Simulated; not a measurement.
# Cs2KYF6: a F atom hops into a vacancy

Aim: the barrier for F3 to jump 2.99 Å into the empty F site beside it, in one cell of Cs2KYF6 with one F atom removed. The band relaxes its own ends first.

Method: DFT PBE, plane waves, PAW, scalar-relativistic, no spin polarisation.

## Step 1: The structure to begin with

The cell holds 9 atoms (Cs2F5KY): a = 6.624 Å, b = 6.624 Å, c = 6.624 Å, α = 60.00°, β = 60.00°, γ = 60.00°.

The empty site lies at (9.33, 4.65, 2.56) Å, and F3 starts at (7.25, 4.66, 4.71) Å. All atoms were shaken by about 0.02 Å to break the symmetry.

As a file:

```
F K Y Cs
1.0
     0.00000    4.68415    4.68415
     4.68415    0.00000    4.68415
     4.68415    4.68415    0.00000
F K Y Cs
5 1 1 2
Direct
  0.77450 0.22985 0.22947
  0.22361 0.77829 0.22482
  0.22552 0.77917 0.76845
  0.78024 0.22334 0.77457
  0.22417 0.22407 0.77485
  0.50600 0.50589 0.49181
  0.99990 0.99716 0.99827
  0.25336 0.25021 0.24524
  0.74404 0.74963 0.75207
```

## Step 2: The band

crystal.atoms is the first end and neb.final_atoms the second, which differs in F3 alone.

Input file input.yaml:

```yaml
crystal:
  lattice:
    - [0.0, 4.68415, 4.68415]
    - [4.68415, 0.0, 4.68415]
    - [4.68415, 4.68415, 0.0]
  atoms:
    - { symbol: F, position: [0.77450485, 0.22984939, 0.22946519] }
    - { symbol: F, position: [0.22361465, 0.77828658, 0.2248168] }
    - { symbol: F, position: [0.22551528, 0.77916693, 0.76845015] }
    - { symbol: F, position: [0.78024048, 0.22333565, 0.77457375] }
    - { symbol: F, position: [0.22416535, 0.22407449, 0.77484503] }
    - { symbol: K, position: [0.50600417, 0.50588922, 0.49181302] }
    - { symbol: "Y", position: [-9.872e-05, -0.00283776, -0.00172665] }
    - { symbol: Cs, position: [0.25336171, 0.25021213, 0.24524081] }
    - { symbol: Cs, position: [0.74403938, 0.74963033, 0.75206909] }
kpoints:
  mp_grid: { grid: [3, 3, 3] }
magnetization:
  spin_polarized: false
scf:
  occupations: { method: fermi_dirac, width: 0.1 }
hamiltonian:
  pseudopotentials: { kind: paw }
  xc: pbe
basis:
  ecutwfc: 420
neb:
  images: 3
  relax_end_points: true
  climbing: true
  f_tol: 0.05
  max_iterations: 40
  order_check: false
  final_atoms:
    - { symbol: F, position: [0.77450485, 0.22984939, 0.22946519] }
    - { symbol: F, position: [0.22361465, 0.77828658, 0.2248168] }
    - { symbol: F, position: [-0.2255763, 0.77315689, 1.21920001] }
    - { symbol: F, position: [0.78024048, 0.22333565, 0.77457375] }
    - { symbol: F, position: [0.22416535, 0.22407449, 0.77484503] }
    - { symbol: K, position: [0.50600417, 0.50588922, 0.49181302] }
    - { symbol: "Y", position: [-9.872e-05, -0.00283776, -0.00172665] }
    - { symbol: Cs, position: [0.25336171, 0.25021213, 0.24524081] }
    - { symbol: Cs, position: [0.74403938, 0.74963033, 0.75206909] }
```

The run is started by

```
$ dft run input.yaml --threads 4 --pin off --max-ram 8192MiB --backend cpu --events-out ev --progress --plain --runs-dir out
```

Output:

```text
Warning: neb: disabling space-group detection — the band's intermediate images generally break the endpoint symmetry, so no spatial operation reduces the k-mesh or symmetrises the density, except that a semilocal band can use its path's symmetry ahead of convergence; time reversal is kept, so that k and −k are solved as one point where they differ and the mesh holds both, and exact exchange and, on two spinor components, a DFT+U term hold to it where the run has them: on two components no moment then forms, and a state that bears one, which a typed moment (crystal.atoms[].spin; refused beside efield: under a hybrid functional) reaches, can lie lower, under hf by electronvolts; crystal.symmetry.detect: false (a key that needs symmetry detection or time reversal refuses this as the deck is read) with time_reversal: false beside it drops time reversal too
Warning: RAYON_NUM_THREADS=4 ignored (pool sized by the plan → 4); use --threads N
Engine: dft, aarch64-unknown-linux-gnu
Pseudopotentials: kind: paw
Pseudopotential: F, paw, valence charge 7, recommended cutoff 420 eV (normal), F.paw
Pseudopotential: K, paw, valence charge 9, recommended cutoff 420 eV (normal), K.paw
Pseudopotential: Y, paw, valence charge 11, recommended cutoff 420 eV (normal), Y.paw
Pseudopotential: Cs, paw, valence charge 9, recommended cutoff 420 eV (normal), Cs.paw
Functional definition: PBE
  parameter kappa = 0.804
  parameter beta = 0.06672455060314922
  exchange = pbe_x(kappa = kappa, mu = beta*pi^2/3)
  correlation = pbe_c(beta = beta)
parallel-image band execution: 3 concurrent image workers
NEB image 0
Crystal: 9 atoms, lattice volume = 205.552 Å³
Basis set: ecut = 420 eV, 4015 PW (Γ), exchange–correlation on 90×90×90 points (8 copies of the dense FFT grid, shifted against one another)
Bands: 46, of which v1, the nominal top of the filled ones, is band 37 counted from 1 (36 counted from 0)
Symmetry: 1 space group operations
k-points: 14 of 27 (time reversal used)
Non-local potential: F, projectors of the file, l = 0: 2, l = 1: 2, l = 2: 1
Non-local potential: K, projectors of the file, l = 0: 3, l = 1: 2, l = 2: 2
Non-local potential: Y, projectors of the file, l = 0: 3, l = 1: 2, l = 2: 2, l = 3: 1
Non-local potential: Cs, projectors of the file, l = 0: 3, l = 1: 2, l = 2: 2, l = 3: 2
PAW form: soft (Blöchl's): semilocal exchange-correlation on the pseudo side does not see the compensation charge
PAW one-centre angular grid: F, 110 points (default); XC on 64 Gauss nodes
PAW one-centre angular grid: K, 110 points (default); XC on 64 Gauss nodes
PAW one-centre angular grid: Y, 590 points (default); XC on 64 Gauss nodes
PAW one-centre angular grid: Cs, 194 points (default); XC on 64 Gauss nodes
Initial density: superposition of atomic densities (neutral atoms: chi_scale 0, normalization atom), corrected by the library's trained network
Initial wavefunctions: pseudopotential atomic-orbital guess
Functional: x = pbe(κ = 0.804, μ = 0.2195149727645171), c = pbe(β = 0.06672455060314922)
SCF iter   1: F=—  HF=-20782.739610 eV  |F-HF|=—  |Δ(HF+E_count)|=         —  Δρ=2.07e-3  dr2=1.67e-2  ethr=1.77e-3  ⟨swp⟩=7.7  Hψ=2725  notcnv=0
preconditioner: auto → LDOS  [metal: Δε(μ)=0.117 eV  Ē_g=11.202 eV  σ=0.100 eV  W_gap=0.27  n_scr=50 (ndim 8)  ℏωp=18.1 eV  f_vac=0.045  D(μ)=2.12/eV (n_scr^D=14)  β→1.0]
SCF iter   2: F=—  HF=-20782.738686 eV  |F-HF|=—  |Δ(HF+E_count)|=   9.24e-4  Δρ=1.59e-3  dr2=4.29e-3  ethr=2.29e-5  ⟨swp⟩=2.4  Hψ=1256  notcnv=0
SCF iter   3: F=—  HF=-20782.738777 eV  |F-HF|=—  |Δ(HF+E_count)|=   9.04e-5  Δρ=1.24e-3  dr2=2.76e-3  ethr=5.87e-6  ⟨swp⟩=2.0  Hψ=1134  notcnv=0
SCF iter   4: F=—  HF=-20782.738288 eV  |F-HF|=—  |Δ(HF+E_count)|=   4.89e-4  Δρ=3.92e-4  dr2=6.26e-4  ethr=3.78e-6  ⟨swp⟩=2.0  Hψ=1042  notcnv=0
SCF iter   5: F=—  HF=-20782.738175 eV  |F-HF|=—  |Δ(HF+E_count)|=   1.13e-4  Δρ=2.63e-4  dr2=1.89e-4  ethr=8.58e-7  ⟨swp⟩=2.1  Hψ=1052  notcnv=0
SCF iter   6: F=—  HF=-20782.738168 eV  |F-HF|=—  |Δ(HF+E_count)|=   6.84e-6  Δρ=1.23e-4  dr2=2.95e-5  ethr=2.59e-7  ⟨swp⟩=2.1  Hψ=918  notcnv=0
SCF iter   7: F=—  HF=-20782.738087 eV  |F-HF|=—  |Δ(HF+E_count)|=   8.13e-5  Δρ=4.71e-5  dr2=4.85e-6  ethr=4.04e-8  ⟨swp⟩=2.0  Hψ=1088  notcnv=0
SCF iter   8: F=—  HF=-20782.738088 eV  |F-HF|=—  |Δ(HF+E_count)|=   1.24e-6  Δρ=1.73e-5  dr2=9.56e-7  ethr=6.65e-9  ⟨swp⟩=2.0  Hψ=1087  notcnv=0
SCF iter   9: F=—  HF=-20782.738088 eV  |F-HF|=—  |Δ(HF+E_count)|=   4.17e-7  Δρ=1.08e-5  dr2=2.87e-7  ethr=1.31e-9  ⟨swp⟩=2.0  Hψ=984  notcnv=0
SCF iter  10: F=—  HF=-20782.738088 eV  |F-HF|=—  |Δ(HF+E_count)|=   9.21e-8  Δρ=1.05e-5  dr2=1.87e-7  ethr=1.37e-10  ⟨swp⟩=4.0  Hψ=2147  notcnv=0
SCF iter  11: F=-20782.738088 eV  HF=-20782.738088 eV  |F-HF|=7.31e-9  |Δ(HF+E_count)|=   1.71e-8  Δρ=3.56e-6  dr2=2.77e-8  ethr=1.37e-10  ⟨swp⟩=2.1  Hψ=2321  notcnv=0
SCF 1 converged in 11 iterations: F = -20782.738088 eV  dr2 = 2.77e-8
NSCF: frozen V_eff on 14 k-points
NEB image 4
[... 12 lines left out ...]
SCF 2 converged in 11 iterations: F = -20782.736867 eV  dr2 = 3.13e-8
NSCF: frozen V_eff on 14 k-points
NEB end point (image 0): max|allowed force component| = 1.149e0 eV/Å (the criterion of neb.relax_end_points is 1.000e-2)
NEB end point (image 4): max|allowed force component| = 1.129e0 eV/Å (the criterion of neb.relax_end_points is 1.000e-2)
NEB image 0, for its relaxation
[... 6 lines left out ...]
SCF 3 converged in 2 iterations: F = -20782.738088 eV  dr2 = 6.40e-8
NEB image 0, for its relaxation
[... 13 lines left out ...]
SCF 4 converged in 11 iterations: F = -20782.835230 eV  dr2 = 2.36e-8
NEB image 0, for its relaxation
[... 9 lines left out ...]
SCF 5 converged in 8 iterations: F = -20782.843731 eV  dr2 = 5.39e-8
NEB image 0, for its relaxation
[... 10 lines left out ...]
SCF 6 converged in 9 iterations: F = -20782.846763 eV  dr2 = 2.42e-8
NEB image 0, for its relaxation
[... 6 lines left out ...]
SCF 7 converged in 5 iterations: F = -20782.846844 eV  dr2 = 2.02e-8
NEB image 0, for its relaxation
[... 7 lines left out ...]
SCF 8 converged in 6 iterations: F = -20782.847076 eV  dr2 = 2.30e-8
NEB image 0, for its relaxation
[... 5 lines left out ...]
SCF 9 converged in 5 iterations: F = -20782.847168 eV  dr2 = 6.85e-8
NEB image 0, for its relaxation
[... 10 lines left out ...]
SCF 10 converged in 9 iterations: F = -20782.848880 eV  dr2 = 3.43e-8
NEB image 0, for its relaxation
[... 12 lines left out ...]
SCF 11 converged in 10 iterations: F = -20782.846299 eV  dr2 = 6.02e-8
NEB image 0, for its relaxation
[... 10 lines left out ...]
SCF 12 converged in 9 iterations: F = -20782.854390 eV  dr2 = 6.64e-8
NEB image 0, for its relaxation
[... 10 lines left out ...]
SCF 13 converged in 9 iterations: F = -20782.860271 eV  dr2 = 2.73e-8
NEB image 0, for its relaxation
[... 9 lines left out ...]
SCF 14 converged in 8 iterations: F = -20782.862667 eV  dr2 = 5.81e-8
NEB image 0, for its relaxation
[... 8 lines left out ...]
SCF 15 converged in 7 iterations: F = -20782.863281 eV  dr2 = 5.49e-8
NEB image 0
[... 3 lines left out ...]
SCF 16 converged in 2 iterations: F = -20782.863281 eV  dr2 = 5.63e-8
NSCF: frozen V_eff on 14 k-points
NEB end point (image 0): relaxed in 98 SCF iterations, 0.125192 eV lower, largest move of an atom 0.345 Å; not tested for a saddle point
NEB image 4, for its relaxation
[... 4 lines left out ...]
SCF 17 converged in 2 iterations: F = -20782.736867 eV  dr2 = 4.96e-8
NEB image 4, for its relaxation
[... 12 lines left out ...]
SCF 18 converged in 10 iterations: F = -20782.836345 eV  dr2 = 8.26e-8
NEB image 4, for its relaxation
[... 9 lines left out ...]
SCF 19 converged in 8 iterations: F = -20782.843884 eV  dr2 = 3.38e-8
NEB image 4, for its relaxation
[... 9 lines left out ...]
SCF 20 converged in 9 iterations: F = -20782.846778 eV  dr2 = 5.23e-8
NEB image 4, for its relaxation
[... 8 lines left out ...]
SCF 21 converged in 7 iterations: F = -20782.846867 eV  dr2 = 5.70e-8
NEB image 4, for its relaxation
[... 6 lines left out ...]
SCF 22 converged in 5 iterations: F = -20782.846913 eV  dr2 = 5.02e-8
NEB image 4, for its relaxation
[... 5 lines left out ...]
SCF 23 converged in 5 iterations: F = -20782.846973 eV  dr2 = 1.05e-8
NEB image 4, for its relaxation
[... 8 lines left out ...]
SCF 24 converged in 7 iterations: F = -20782.847646 eV  dr2 = 4.99e-9
NEB image 4, for its relaxation
[... 8 lines left out ...]
SCF 25 converged in 7 iterations: F = -20782.850299 eV  dr2 = 3.71e-8
NEB image 4, for its relaxation
[... 9 lines left out ...]
SCF 26 converged in 8 iterations: F = -20782.851610 eV  dr2 = 1.21e-8
NEB image 4, for its relaxation
[... 12 lines left out ...]
SCF 27 converged in 10 iterations: F = -20782.859644 eV  dr2 = 5.98e-8
NEB image 4, for its relaxation
[... 10 lines left out ...]
SCF 28 converged in 9 iterations: F = -20782.863248 eV  dr2 = 2.70e-8
NEB image 4, for its relaxation
[... 5 lines left out ...]
SCF 29 converged in 5 iterations: F = -20782.863282 eV  dr2 = 6.52e-8
NEB image 4
[... 3 lines left out ...]
SCF 30 converged in 2 iterations: F = -20782.863282 eV  dr2 = 9.19e-8
NSCF: frozen V_eff on 14 k-points
NEB end point (image 4): relaxed in 92 SCF iterations, 0.126415 eV lower, largest move of an atom 0.332 Å; not tested for a saddle point
NEB image 1
[... 11 lines left out ...]
SCF 31 converged in 10 iterations: F = -20780.949936 eV  dr2 = 8.58e-8
NEB image 2
[... 11 lines left out ...]
SCF 32 converged in 10 iterations: F = -20777.843983 eV  dr2 = 6.02e-8
NEB image 3
[... 10 lines left out ...]
SCF 33 converged in 10 iterations: F = -20780.949768 eV  dr2 = 8.12e-8
NEB iter   1: max|band force component| = 1.644e1 eV/Å  barrier→ = 5.0193 eV  barrier← = 5.0193 eV  Δτ_max = 0.1968 Å  (56 SCF iters)
[... from here on, the SCF cycles and remarks between the steps are left out, and one step in 2 is shown ...]
NEB iter   2: max|band force component| = 4.391e0 eV/Å  barrier→ = 1.5037 eV  barrier← = 1.5037 eV  Δτ_max = 0.2000 Å  (34 SCF iters)
NEB iter   4: max|band force component| = 1.069e0 eV/Å  barrier→ = 0.7213 eV  barrier← = 0.7213 eV  Δτ_max = 0.1370 Å  (30 SCF iters)
NEB iter   6: max|band force component| = 1.109e-1 eV/Å  barrier→ = 0.6456 eV  barrier← = 0.6456 eV  CI = image 2  Δτ_max = 0.0202 Å  (25 SCF iters)
NEB iter   8: max|band force component| = 2.517e-2 eV/Å  barrier→ = 0.6421 eV  barrier← = 0.6421 eV  CI = image 2  Δτ_max = 0.0000 Å  (24 SCF iters)
SCF converged after 8 iterations
Free energy (F): -20782.221188 eV
Harris-Foulkes:  -20782.221188 eV  (|F-HF|=2.99e-9)
Internal energy: -20782.138461 eV  (E = F + TS)
E sigma→0 (E₀):  -20782.179825 eV
Entropy (-TS):   -0.082727 eV (-9.192 meV/atom)
Fermi energy:    8.032143 eV
--- Per-component energies (eV) ---
  E_band       = -492.924829
  E_kinetic    = 1884.761576
  E_local      = -5415.395294  (includes V_loc(G=0)·N_el)
  E_nonlocal   = 489.666487
  E_hartree    = 2068.641870
  E_xc         = -1061.951852
  E_vxc        = -1135.734034  (∫ρ·V_xc dr)
  E_paw        = -14742.967399  (= ΣΔE_a)
  E_vpaw       = -453.519277  (= ΣTr[D̂ρ^β])
  E_aug_tail   = 0.010287  (compensation charges beyond the density's cutoff)
  E_ewald      = -4004.904136
  E_smearing   = -0.082727  (= −TS)
  E_closure    = 0.000000  (closes the sum)
  Σ components = -20782.221188   (vs F -20782.221188, Δ=0.00e0)
--- Forces (eV/Å), atoms counted from 1 ---
  atom   1  F      0.00597289    -0.01055609    -0.00199756
  atom   2  F      0.00073760    -0.00724255     0.00065917
  atom   3  F      0.01341005     0.01070071     0.01350152
  atom   4  F      0.00136053    -0.02056503     0.00130760
  atom   5  F     -0.00211665    -0.01059289     0.00596189
  atom   6  K      0.00001087     0.00685372     0.00007141
  atom   7  Y     -0.02304762     0.02516298    -0.02315777
  atom   8  Cs     0.00602318     0.00277029     0.00599173
  atom   9  Cs    -0.00232271     0.00344941    -0.00231061
  max |Σ_I F_I| component: 2.81e-5 eV/Å
--- Band table (eV; the first three rows and the last of 14) ---
[... 4 lines left out ...]
this run last wrote the band of iteration 8 to <dir>
--- NEB band (5 images, 8 band iterations, 259 SCF iterations, 190 more in tests of the images' electronic states and relaxations of end points) ---
  forward barrier  = 0.642092 eV
  backward barrier = 0.642094 eV
  lagrangian_above_aufbau_ev (what the smearing adds, to first order; not taken off the barriers): saddle image -0.047342 eV, end points -0.039320 and -0.039317 eV
  climbing image's point = of an order that was not read
  energies are F+E_penalty+E_count in eV, relative to image 0
  image     s (Å)  Δ vs image 0  max|band force component| (eV/Å)
      0    0.0000      0.000000                                 —
      1    0.8734      0.141373                          1.556e-2
  *   2    1.7466      0.642092                          2.517e-2
      3    2.6184      0.142193                          1.579e-2
      4    3.4902     -0.000001                                 —
  climbing-image geometry (image 2):
  cell:  # Å, volume = 205.5523 Å³
    - [0.0, 4.68415, 4.68415]
    - [4.68415, 0.0, 4.68415]
    - [4.68415, 4.68415, 0.0]
  atoms:
    - { symbol: F, position: [0.787142434201366, 0.22786462653772327, 0.24330203620285673] }
    - { symbol: F, position: [0.22970605107324304, 0.7532765118629869, 0.22726331743573452] }
    - { symbol: F, position: [-0.010224721191058939, 0.7057657096429446, 0.987447959937086] }
    - { symbol: F, position: [0.7695640948312026, 0.2647746935726094, 0.7672861628206915] }
    - { symbol: F, position: [0.24555463833049535, 0.22793320682589807, 0.7848156331157878] }
    - { symbol: K, position: [0.49813105935651464, 0.5148357616672206, 0.49581760497627747] }
    - { symbol: Y, position: [-0.0004887912415701351, 0.014718667693439255, -0.002805558109516884] }
    - { symbol: Cs, position: [0.25155711268217484, 0.2567942836849404, 0.24923143559191013] }
    - { symbol: Cs, position: [0.7348594819576331, 0.7686384785122373, 0.7325635280291721] }
```

Wall time 3.9 min (4 threads of Arm Neoverse V1, shared host); peak memory 1.1 GiB.

## Step 3: The band, image by image

Images 0 and 4 are the ends. Energies count from image 0; the path length is the program's own measure over all atoms.

```
image  path (Å)  energy (eV)    F3 x y z (Å)  band force (eV/Å)
    0     0.000       0.0000  7.23 4.35 4.66                  -
    1     0.873       0.1414  7.42 4.58 3.96              0.016
   2*     1.747       0.6421  7.93 4.58 3.26              0.025
    3     2.618       0.1422  8.63 4.58 2.75              0.016
    4     3.490       0.0000  9.33 4.35 2.56                  -
```

The star marks the climbing image.

image, energy (eV) and a bar:
```
        0      0.000 
        1      0.141 #######
        2      0.642 ##############################
        3      0.142 #######
        4      0.000
```

The top of the band by iteration:

```
iteration  highest image above image 0 (eV)  largest band force (eV/Å)
        1                            5.0193                     16.441
        2                            1.5037                      4.391
        3                            0.9537                      2.440
        4                            0.7213                      1.069
        5                            0.6609                      0.351
        6                            0.6456                      0.111
        7                            0.6431                      0.069
        8                            0.6421                      0.025
```

Positions of all images (Å):

```xyz
9
Lattice="0.000 4.684 4.684 4.684 0.000 4.684 4.684 4.684 0.000" Properties=species:S:1:pos:R:3 pbc="T T T" image=0 dE=0.0000
F     2.133    5.006    4.662
F     4.357    2.130    4.662
F     7.232    4.353    4.663
F     5.009    7.229    4.663
F     4.684    4.680    2.169
K     4.683    4.679    4.742
Y    -0.002   -0.005    0.018
Cs    2.340    2.337    2.361
Cs    7.024    7.022    7.046
9
Lattice="0.000 4.684 4.684 4.684 0.000 4.684 4.684 4.684 0.000" Properties=species:S:1:pos:R:3 pbc="T T T" image=1 dE=0.1414
F     2.217    4.822    4.789
F     4.569    2.137    4.631
F     7.420    4.581    3.960
F     4.812    7.206    4.846
F     4.562    4.779    2.144
K     4.788    4.661    4.715
Y     0.078   -0.013   -0.006
Cs    2.439    2.309    2.355
Cs    7.095    6.947    7.016
9
Lattice="0.000 4.684 4.684 4.684 0.000 4.684 4.684 4.684 0.000" Properties=species:S:1:pos:R:3 pbc="T T T" image=2 dE=0.6421
F     2.207    4.827    4.754
F     4.593    2.141    4.604
F     7.931    4.577    3.258
F     4.834    7.199    4.845
F     4.744    4.826    2.218
K     4.734    4.656    4.745
Y     0.056   -0.015    0.067
Cs    2.370    2.346    2.381
Cs    7.032    6.874    7.043
9
Lattice="0.000 4.684 4.684 4.684 0.000 4.684 4.684 4.684 0.000" Properties=species:S:1:pos:R:3 pbc="T T T" image=3 dE=0.1422
F     2.132    4.780    4.571
F     4.619    2.137    4.579
F     8.630    4.581    2.746
F     4.834    7.206    4.821
F     4.776    4.822    2.227
K     4.703    4.661    4.797
Y    -0.018   -0.014    0.088
Cs    2.342    2.309    2.448
Cs    7.004    6.947    7.104
9
Lattice="0.000 4.684 4.684 4.684 0.000 4.684 4.684 4.684 0.000" Properties=species:S:1:pos:R:3 pbc="T T T" image=4 dE=0.0000
F     2.154    4.679    4.689
F     4.648    2.130    4.366
F     9.332    4.354    2.555
F     4.649    7.229    5.016
F     4.649    5.004    2.141
K     4.728    4.679    4.690
Y     0.003   -0.005    0.006
Cs    2.348    2.337    2.348
Cs    7.032    7.021    7.033
```

## Step 4: Summary of results

```
                    quantity                                                                   value
      relaxation of the ends  0.125 eV lower, moves up to 0.34 Å; 0.126 eV lower, moves up to 0.33 Å
            barrier forwards                                                                 0.64 eV
           barrier backwards                                                                 0.64 eV
second end relative to first                                                                0.000 eV
               highest image                                                   2 of 0 to 4, climbing
             band iterations                                                                       8
```

What this shows: Along this path the system climbs 0.64 eV from the first end (25 kT at 300 K), which at an assumed attempt frequency of 10^13 s⁻¹ means a rate near 10^2 s⁻¹. Both ends agree in energy to 1 meV; they were built as equivalent. The input switches the test of curvatures off, so the top was not shown to be a first-order saddle. The cell of 9 atoms is small, so the barrier is not converged with size. The vacancy is neutral; in an ionic crystal a charged one is often the stable form, and its barrier can differ. The cell holds an odd number of electrons and is run without spin, so the carrier that the neutral vacancy leaves (a hole for a missing cation, an electron for a missing anion) is spread over both spins.
